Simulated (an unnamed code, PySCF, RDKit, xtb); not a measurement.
**CHGeO+: from the formula to a structure**

Given the formula CHGeO+ (charge +1) and nothing else, which arrangement of the atoms is the most stable in the gas at 298.15 K, and what are its properties?

Plan: many cheap relaxations first (GFN2-xTB), then density-functional screening, relaxation at B3LYP/6-31G*, vibrations and a final energy. The numbers are computed, not measured.

7 further runs of the same task are left out: 7 set aside as unsound or not needed.

### 1 Possible bonding patterns

All bonding patterns within simple valence rules are listed by program: one Lewis structure each, at most two rings and one unusual centre or charged pair. O–O, O–halogen and N–halogen bonds and N–N–N chains are not drawn. That gives 6 candidates.

```
label           SMILES     spin
 c311       O[C]#[Ge+]  singlet
 c325     O=[C]=[GeH+]  singlet
 c381  [C+]1=[GeH][O]1  singlet
 c448   [CH+]=[Ge]=[O]  singlet
 c726    [C+]#[Ge][OH]  singlet
 c927  [CH]1=[Ge+][O]1  singlet
```

Candidates are built by distance geometry, with a force field where one applies, in up to four conformers (letters a to d). 6 starts with atoms placed at random are added, to find patterns that the rules miss.

### 2 Cheap relaxation of all starts

All 12 starts are relaxed the same way. One of them, c381a (enumerated, embedded by distance geometry and UFF), in full:

The input, start.xyz:

```xyz
4
c381a
C     -1.678789     1.012734    -2.863500
Ge    -0.675253     1.545769    -1.797350
O     -1.513577    -0.255362    -2.398043
H      0.288404     1.354119    -0.683223
```

On the command line:

```
$ xtb start.xyz --gfn 2 --opt --chrg 1
```

The log of the run, shortened:

```text
* xtb version 6.7.1
[...]
          :  # basis functions                  19          :
[...]
          :  # electrons                        14          :
[...]
          :  Hamiltonian                  GFN2-xTB          :
[...]
          :  net charge                          1          :
          :  unpaired electrons                  0          :
[...]
   *** convergence criteria satisfied after 17 iterations ***
[...]
   *** GEOMETRY OPTIMIZATION CONVERGED AFTER 16 ITERATIONS ***
[...]
   *** convergence criteria satisfied after 3 iterations ***
[...]
         ::                     SUMMARY                     ::
         :::::::::::::::::::::::::::::::::::::::::::::::::::::
         :: total energy              -8.084742312959 Eh    ::
         :: gradient norm              0.000497063196 Eh/a0 ::
         :: HOMO-LUMO gap              2.671132640418 eV    ::
         ::.................................................::
         :: SCC energy                -8.155904396832 Eh    ::
         :: -> isotropic ES            0.106614050679 Eh    ::
         :: -> anisotropic ES         -0.004138664066 Eh    ::
         :: -> anisotropic XC          0.001834073404 Eh    ::
         :: -> dispersion             -0.001464632656 Eh    ::
         :: repulsion energy           0.071162083873 Eh    ::
         :: add. restraining           0.000000000000 Eh    ::
         :: total charge               1.000000000000 e     ::
         :::::::::::::::::::::::::::::::::::::::::::::::::::::
[...]
         7        2.0000           -0.6833986             -18.5962 (HOMO)
         8                         -0.5852363             -15.9251 (LUMO)
[...]
     #   Z          covCN         q      C6AA      α(0)
     1   6 C        1.468     0.170    29.755     9.052
     2  32 Ge       1.675     0.622   239.584    32.370
     3   8 O        1.036     0.109    13.678     4.962
     4   1 H        0.882     0.099     1.805     2.103
[...]
     #   Z sym  total        # sym  WBO       # sym  WBO       # sym  WBO
 ---------------------------------------------------------------------------
     1   6 C    2.986 --     3 O    2.474     2 Ge   0.448
     2  32 Ge   1.681 --     4 H    0.915     1 C    0.448     3 O    0.318
     3   8 O    2.803 --     1 C    2.474     2 Ge   0.318
     4   1 H    0.990 --     2 Ge   0.915
 ---------------------------------------------------------------------------
[...]
molecular dipole:
                 x           y           z       tot (Debye)
 q only:       -1.444       2.848      -3.596
   full:       -1.197       3.316      -3.404      12.455
molecular quadrupole (traceless):
[...]
          | TOTAL ENERGY               -8.084742312959 Eh   |
          | GRADIENT NORM               0.000497063196 Eh/α |
          | HOMO-LUMO GAP               2.671132640418 eV   |
           -------------------------------------------------
[...]
```

### 3 What the search left

12 of the 12 relaxations converged; 3 ended on a minimum already found. 9 distinct structures remain:

```
label             start     SMILES after     spin  energy (kcal/mol)           note
c927a             drawn  [CH]1[O][Ge]1 ‡  singlet                0.0               
c325a             drawn    [O][C][GeH] ‡  singlet                8.6               
 c344            random   [C][O].[GeH] ‡  singlet               17.6  loosely bound
 c678            random   [C][O].[GeH] ‡  singlet               24.6  loosely bound
 c787  random and drawn    [O][C][GeH] ‡  singlet               26.0               
c311a             drawn    [OH][C][Ge] ‡  singlet               30.7               
 c369            random  [C]1[OH][Ge]1 ‡  singlet               40.8               
c726a  drawn and random    [C][Ge][OH] ‡  singlet              110.4               
c448a             drawn    [CH][Ge][O] ‡  singlet              114.3
```

‡ marks the bonded skeleton alone, with all bonds drawn single: no Lewis structure was assigned that passes a check against the bond lengths.

### 4 Screening with a density functional

A choice of the minima (the low ones first, few conformers of a pattern, up to a cap) and the lowest that fell apart get a single point at r2SCAN-D4/def2-SVP on the tight-binding geometry, and one at HF/STO-3G for comparison. The lowest singlets are also tried as triplets at the same geometry (label ending in t). The first, c927a:

The input, input.yaml:

```yaml
crystal:
  periodic: [false, false, false]
  atoms:
    - symbol: C
      position_ang: [-1.005325, 1.340403, -1.945640]
    - symbol: Ge
      position_ang: [0.449389, -0.039839, -1.990972]
    - symbol: O
      position_ang: [-1.515107, 0.207800, -1.949770]
    - symbol: H
      position_ang: [-1.636748, 2.247339, -1.921056]
basis:
  gaussian: {orbitals: def2-SVP}
total_charge: 1
hamiltonian: {xc: {name: r2SCAN}, dispersion: d4}
scf: {lower_state_search: "off"}
```

On the command line:

```
$ dft run input.yaml --threads 1 --pin off --max-ram 2610MiB --events-out events.jsonl --progress --plain --runs-dir runs
```

The log of the run, shortened:

```text
Warning: RAYON_NUM_THREADS=1 ignored (pool sized by the plan → 1); use --threads N
Functional definition: r2SCAN
  name "r2SCAN"
[...]
710 factors; their error is unknown
[...]
mean field -59597.46436311 eV, -2190.1664187321 hartree, gradient 9.5e-6 eV, S^2 0.000000; 0 other end points of the search recorded, 0 dependent functions left out
reference -59597.46437081 eV, -2190.1664190150 hartree; 23, 23 occupied and 42, 42 virtual orbitals, 710 factors
Total energy: -59597.47632018 eV, -2190.1668581464 hartree
Checks for a lower state left out: stability, starts, cluster_reference, orbital_swaps, neighbouring_geometries, increment
```

Wall time 2.7 s (1 thread of AMD EPYC (Zen 3), shared host).

Relative energies in kcal/mol, each column from its lowest structure that stays in one piece:

```
 label           SMILES     spin  GFN2-xTB  HF/STO-3G  r2SCAN-D4/def2-SVP
 c325a    [O][C][GeH] ‡  singlet       8.6        0.0                 0.0
 c927a  [CH]1[O][Ge]1 ‡  singlet       0.0        6.0                 0.7
  c344   [C][O].[GeH] ‡  singlet      17.6        7.2                16.1
  c678   [C][O].[GeH] ‡  singlet      24.6       33.2                27.3
c325at    [O][C][GeH] ‡  triplet         –          –                42.2
c927at  [CH]1[O][Ge]1 ‡  triplet         –          –                49.7
 c344t   [C][O].[GeH] ‡  triplet         –          –                61.6
```

‡ marks the bonded skeleton alone, with all bonds drawn single: no Lewis structure was assigned that passes a check against the bond lengths.

### 5 Refinement at B3LYP/6-31G*

3 candidates are relaxed at B3LYP/6-31G* (chosen among the lowest in one piece). The first, c325a:

The input, input.yaml:

```yaml
crystal:
  periodic: [false, false, false]
  atoms:
    - symbol: C
      position_ang: [-1.242446, 0.990487, -2.681749]
    - symbol: Ge
      position_ang: [-0.130116, -0.124798, -1.175206]
    - symbol: O
      position_ang: [-1.812091, 1.622292, -3.392861]
    - symbol: H
      position_ang: [-0.473900, 1.304532, -0.483807]
basis:
  gaussian:
    orbitals: 6-31G_st_-spherical.json
relax:
  f_tol: 0.003
hamiltonian:
  xc: {name: B3LYP}
total_charge: 1
scf:
  lower_state_search: off
```

The basis set 6-31G* is read from a file made from the Basis Set Exchange's data (not shown).

On the command line:

```
$ dft run input.yaml --threads 1 --pin off --max-ram 2610MiB --events-out events.jsonl --progress --plain --runs-dir runs
```

The log of the run, shortened:

```text
Warning: RAYON_NUM_THREADS=1 ignored (pool sized by the plan → 1); use --threads N
[...]
Functional definition: B3LYP
  name "B3LYP"
[...]
665 factors; integrals over basis functions are off by at most 3.7e-4 eV
[...]
mean field -59602.55123414 eV, -2190.3533577943 hartree, gradient 2.5e-6 eV, S^2 0.000000; 0 other end points of the search recorded, 0 dependent functions left out
[...]
reference -59602.55141765 eV, -2190.3533645384 hartree; 23, 23 occupied and 39, 39 virtual orbitals, 665 factors
relax step   1: F+E_penalty+E_count = -59602.55123414 eV  Δ(F+E_penalty+E_count) = +0.000e0 eV  max|allowed force component| = 1.683e0 eV/Å  Δτ_max = 0.0000 Å  (16 SCF iters, accepted)
[...]
relax step   7: F+E_penalty+E_count = -59602.63516011 eV  Δ(F+E_penalty+E_count) = -3.764e-5 eV  max|allowed force component| = 5.270e-3 eV/Å  Δτ_max = 0.0030 Å  (14 SCF iters, accepted)
[...]
relax step   8: F+E_penalty+E_count = -59602.63516261 eV  Δ(F+E_penalty+E_count) = -2.494e-6 eV  max|allowed force component| = 7.038e-4 eV/Å  Δτ_max = 0.0007 Å  (12 SCF iters, accepted)
Total energy: -59602.63534893 eV, -2190.3564489558 hartree
Atom 0 at    -1.296374     1.070382    -2.729185 Å, force     0.000540    -0.000567     0.000704 eV/Å
Atom 1 at    -0.130768    -0.097373    -1.147034 Å, force    -0.000176     0.000316    -0.000089 eV/Å
Atom 2 at    -1.862162     1.578929    -3.559358 Å, force    -0.000377     0.000392    -0.000497 eV/Å
Atom 3 at    -0.369249     1.240575    -0.298046 Å, force     0.000014    -0.000141    -0.000118 eV/Å
Dipole moment:     0.049772    -0.007962     0.112269 e Å
Checks for a lower state left out: stability, starts, cluster_reference, orbital_swaps, neighbouring_geometries, increment
```

Wall time 30 s (1 thread of AMD EPYC (Zen 3), shared host).

Energy change by step (eV): 0.0000, -0.0570, -0.0797, -0.0823, -0.0835, -0.0839, -0.0839, -0.0839.

After the run. Bond lengths: C1–Ge2 2.286 Å, C1–O3 1.126 Å, Ge2–H4 1.602 Å. Angles: Ge2–C1–O3 175.7°, C1–Ge2–H4 82.2°.

### 6 Ranking at B3LYP/6-31G*

```
label     spin  r2SCAN-D4/def2-SVP (kcal/mol)  B3LYP/6-31G*, relaxed (kcal/mol)  time
c325a  singlet                            0.0                               0.0  30 s
c927a  singlet                            0.7                               3.8  36 s
 c344  singlet                           16.1                              12.4  32 s
```

c325a: Bond lengths: C1–Ge2 2.286 Å, C1–O3 1.126 Å, Ge2–H4 1.602 Å. Angles: Ge2–C1–O3 175.7°, C1–Ge2–H4 82.2°.

c927a: Bond lengths: C1–Ge2 2.002 Å, C1–O3 1.250 Å, C1–H4 1.099 Å. Angles: Ge2–C1–O3 74.0°, Ge2–C1–H4 164.0°, O3–C1–H4 122.0°. A long bond or contact: Ge2–O3 2.048 Å.

c344: Bond lengths: C1–O3 1.152 Å, Ge2–H4 1.602 Å. A long bond or contact: Ge2–O3 2.318 Å.

### 7 Are they minima? Harmonic frequencies

The lowest few in one piece go on as finalists. Harmonic vibrations at B3LYP/6-31G* test each finalist and give the zero-point energy and the thermal terms. The first, c325a:

The input, input.yaml:

```yaml
crystal:
  periodic: [false, false, false]
  atoms:
    - symbol: C
      position_ang: [-1.296374, 1.070382, -2.729185]
    - symbol: Ge
      position_ang: [-0.130768, -0.097373, -1.147034]
    - symbol: O
      position_ang: [-1.862162, 1.578929, -3.559358]
    - symbol: H
      position_ang: [-0.369249, 1.240575, -0.298046]
basis:
  gaussian: {orbitals: 6-31G_st_-spherical.json}
scf: {lower_state_search: off}
phonons: {}
total_charge: 1
hamiltonian: {xc: {name: B3LYP}}
```

The basis set 6-31G* is read from a file made from the Basis Set Exchange's data (not shown).

On the command line:

```
$ dft run input.yaml --threads 1 --pin off --max-ram 2610MiB --events-out events.jsonl --progress --plain --runs-dir runs
```

The log of the run, shortened:

```text
Warning: RAYON_NUM_THREADS=1 ignored (pool sized by the plan → 1); use --threads N
[... 2 set-up lines as earlier in the session ...]
[...]
668 factors; integrals over basis functions are off by at most 4.2e-4 eV
[...]
mean field -59602.63516393 eV, -2190.3564421574 hartree, gradient 3.6e-6 eV, S^2 0.000000; 0 other end points of the search recorded, 0 dependent functions left out
[...]
reference -59602.63535034 eV, -2190.3564490077 hartree; 23, 23 occupied and 39, 39 virtual orbitals, 668 factors
[...]
668 factors; integrals over basis functions are off by at most 4.2e-4 eV
mean field -59602.63499497 eV, -2190.3564359483 hartree, gradient 2.4e-6 eV, S^2 0.000000; 0 other end points of the search recorded, 0 dependent functions left out
[...]
reference -59602.63518137 eV, -2190.3564427982 hartree; 23, 23 occupied and 39, 39 virtual orbitals, 668 factors
[...]
668 factors; integrals over basis functions are off by at most 4.2e-4 eV
mean field -59602.63515528 eV, -2190.3564418395 hartree, gradient 1.3e-6 eV, S^2 0.000000; 0 other end points of the search recorded, 0 dependent functions left out
[...]
reference -59602.63534167 eV, -2190.3564486892 hartree; 23, 23 occupied and 39, 39 virtual orbitals, 668 factors
Total energy: -59602.63535034 eV, -2190.3564490077 hartree
Atom 0 at    -1.296374     1.070382    -2.729185 Å, force     0.000499    -0.000520     0.000654 eV/Å
Atom 1 at    -0.130768    -0.097373    -1.147034 Å, force    -0.000175     0.000321    -0.000082 eV/Å
Atom 2 at    -1.862162     1.578929    -3.559358 Å, force    -0.000341     0.000352    -0.000451 eV/Å
Atom 3 at    -0.369249     1.240575    -0.298046 Å, force     0.000017    -0.000152    -0.000121 eV/Å
Dipole moment:     0.049772    -0.007962     0.112269 e Å
Vibrations: 202.75 211.18 236.24 695.99 1961.84 2296.58 cm⁻¹, zero-point energy 0.347440 eV
Checks for a lower state left out: stability, starts, cluster_reference, orbital_swaps, neighbouring_geometries, increment
```

Run time: 58 s. Hardware: 1 thread of AMD EPYC (Zen 3), shared host.

### 8 Zero-point energy and free-energy terms

At 298.15 K and 1 atm, ideal gas, rigid rotor and harmonic oscillator:

```
label           SMILES     spin  point group  lowest mode (cm⁻¹)  zero-point (kcal/mol)  G − E (kcal/mol)
c325a    [O][C][GeH] ‡  singlet           Cs                 203                    8.0              -9.1
c927a  [CH]1[O][Ge]1 ‡  singlet           Cs                 384                   11.0              -5.5
 c344   [C][O].[GeH] ‡  singlet           Cs                 119                    7.3             -10.3
```

‡ marks the bonded skeleton alone, with all bonds drawn single: no Lewis structure was assigned that passes a check against the bond lengths.

### 9 The final energy

Each finalist gets a single point at CCSD(T)/def2-TZVPP.

c325a, CCSD(T)/def2-TZVPP:

Changes to input.yaml since step 7:

```diff
@@ -12,6 +12,7 @@
 basis:
-  gaussian: {orbitals: 6-31G_st_-spherical.json}
-scf: {lower_state_search: off}
-phonons: {}
+  gaussian:
+    orbitals: def2-TZVPP
 total_charge: 1
-hamiltonian: {xc: {name: B3LYP}}
+correlation:
+  method: ccsd_t
+  frozen_orbitals: {Ge: 9, C: 1, H: 0, O: 1}
```

On the command line:

```
$ dft run input.yaml --threads 1 --pin off --max-ram 2610MiB --events-out events.jsonl --progress --plain --runs-dir runs
```

The log of the run, shortened:

```text
Warning: RAYON_NUM_THREADS=1 ignored (pool sized by the plan → 1); use --threads N
Functional definition: HF
  name "HF"
[...]
806 factors; integrals over basis functions are off by at most 1.0e-3 eV
[...]
mean field -59550.23642083 eV, -2188.4308238656 hartree, gradient 1.8e-6 eV, S^2 0.000000; 0 other end points of the search recorded, 0 dependent functions left out
11 core orbitals not correlated: weight in the atoms' cores, before any rotation towards them, 1.000 or more for the frozen orbitals, at most 0.000 for the correlated occupied ones
reference -59550.23642083 eV, -2188.4308238656 hartree; 12, 12 occupied and 101, 101 virtual orbitals, 806 factors
second order -15.51356371 eV of doubles, -0.00000000 eV of singles
cycle   1  -15.03699957 eV  change    4.8e-1 eV  update   1.2e-1
[...]
cycle  10  -15.75894217 eV  change    2.0e-5 eV  update   1.5e-5
perturbative correction -0.70258298 eV, -0.0258194484 hartree
Total energy: -59566.69794599 eV, -2189.0357737571 hartree
```

Run time: 25 s. Hardware: 1 thread of AMD EPYC (Zen 3), shared host; peak memory 0.46 GiB.

### 10 c927a at CCSD(T)/def2-TZVPP

The input, input.yaml:

```yaml
crystal:
  periodic: [false, false, false]
  atoms:
    - {symbol: C, position_ang: [-1.017831, 1.321168, -1.945274]}
    - {symbol: Ge, position_ang: [0.474899, -0.011780, -1.990066]}
    - {symbol: O, position_ang: [-1.561891, 0.195576, -1.949600]}
    - {symbol: H, position_ang: [-1.602967, 2.250739, -1.922497]}
basis:
  gaussian: {orbitals: def2-TZVPP}
correlation: {method: ccsd_t, frozen_orbitals: {Ge: 9, C: 1, H: 0, O: 1}}
total_charge: 1
```

On the command line:

```
$ dft run input.yaml --threads 1 --pin off --max-ram 2610MiB --events-out events.jsonl --progress --plain --runs-dir runs
```

The log of the run, shortened:

```text
Warning: RAYON_NUM_THREADS=1 ignored (pool sized by the plan → 1); use --threads N
[... 2 set-up lines as earlier in the session ...]
[...]
799 factors; integrals over basis functions are off by at most 1.2e-3 eV
[...]
mean field -59549.57987068 eV, -2188.4066960927 hartree, gradient 4.6e-6 eV, S^2 0.000000; 0 other end points of the search recorded, 0 dependent functions left out
11 core orbitals not correlated: weight in the atoms' cores, before any rotation towards them, 1.000 or more for the frozen orbitals, at most 0.000 for the correlated occupied ones
reference -59549.57987068 eV, -2188.4066960927 hartree; 12, 12 occupied and 101, 101 virtual orbitals, 799 factors
second order -15.87564192 eV of doubles, -0.00000000 eV of singles
cycle   1  -15.33372314 eV  change    5.4e-1 eV  update   1.3e-1
[...]
cycle  11  -16.02609297 eV  change   -1.8e-6 eV  update   1.1e-5
perturbative correction -0.76844455 eV, -0.0282398163 hartree
Total energy: -59566.37440820 eV, -2189.0238839626 hartree
```

Run time: 23 s. Hardware: 1 thread of AMD EPYC (Zen 3), shared host; peak memory 0.46 GiB.

### 11 The ranking

Energies in kcal/mol from c325a; G adds the thermal terms to the CCSD(T)/def2-TZVPP energy. The columns left of the relaxed level are at the tight-binding geometries.

```
label           SMILES     spin  GFN2-xTB  HF/STO-3G  r2SCAN-D4/def2-SVP  B3LYP/6-31G*  HF/def2-TZVPP  MP2/def2-TZVPP  CCSD(T)/def2-TZVPP     G  share at equilibrium     T1
c325a    [O][C][GeH] ‡  singlet       0.0        0.0                 0.0           0.0            0.0             0.0                 0.0   0.0               100.0 %  0.015
c927a  [CH]1[O][Ge]1 ‡  singlet      -8.6        6.0                 0.7           3.8           15.1             6.8                 7.5  11.1               < 0.1 %  0.019
 c344   [C][O].[GeH] ‡  singlet       8.9        7.2                16.1          12.4            4.1            16.2                12.9  11.7               < 0.1 %  0.016
```

‡ marks the bonded skeleton alone, with all bonds drawn single: no Lewis structure was assigned that passes a check against the bond lengths.

Lowest found: c325a, `[O][C][GeH]` ‡, a singlet of point group Cs. Bond lengths: C1–Ge2 2.286 Å, C1–O3 1.126 Å, Ge2–H4 1.602 Å. Angles: Ge2–C1–O3 175.7°, C1–Ge2–H4 82.2°.

```xyz
4

C    -1.2964    1.0704   -2.7292
Ge   -0.1308   -0.0974   -1.1470
O    -1.8622    1.5789   -3.5594
H    -0.3692    1.2406   -0.2980
```

‡ marks the bonded skeleton alone, with all bonds drawn single: no Lewis structure was assigned that passes a check against the bond lengths.

### 12 Density, orbitals and dipole (PBE0/def2-TZVPD)

The input, input.yaml:

```yaml
crystal:
  periodic: [false, false, false]
  atoms:
    - {symbol: C, position_ang: [-1.296374, 1.070382, -2.729185]}
    - {symbol: Ge, position_ang: [-0.130768, -0.097373, -1.147034]}
    - {symbol: O, position_ang: [-1.862162, 1.578929, -3.559358]}
    - {symbol: H, position_ang: [-0.369249, 1.240575, -0.298046]}
basis:
  gaussian:
    orbitals: def2-TZVPD
total_charge: 1
hamiltonian:
  xc: pbe0
output:
  forces: true
  orbitals: {seedname: orbitals}
```

On the command line:

```
$ dft run input.yaml --threads 1 --pin off --max-ram 2610MiB --events-out events.jsonl --progress --plain --runs-dir runs
```

The log of the run, shortened:

```text
Warning: RAYON_NUM_THREADS=1 ignored (pool sized by the plan → 1); use --threads N
Functional definition: PBE0
  name "PBE0"
[...]
835 factors; their error is unknown
[...]
mean field -59599.66937036 eV, -2190.2474512540 hartree, gradient 6.6e-5 eV, S^2 0.000000; 0 other end points of the search recorded, 0 dependent functions left out
[...]
reference -59599.66939566 eV, -2190.2474521837 hartree; 23, 23 occupied and 117, 117 virtual orbitals, 835 factors
Total energy: -59599.66939566 eV, -2190.2474521837 hartree
Atom 0 at    -1.296374     1.070382    -2.729185 Å, force    -0.798465     0.733914    -1.154258 eV/Å
Atom 1 at    -0.130768    -0.097373    -1.147034 Å, force    -0.123190     0.251011    -0.031069 eV/Å
Atom 2 at    -1.862162     1.578929    -3.559358 Å, force     0.907509    -0.822783     1.324011 eV/Å
Atom 3 at    -0.369249     1.240575    -0.298046 Å, force     0.014147    -0.162142    -0.138685 eV/Å
Dipole moment:     0.065742    -0.029498     0.128039 e Å
```

Run time: 12 s. Hardware: 1 thread of AMD EPYC (Zen 3), shared host.

(Part 1 of 2 ends here.)
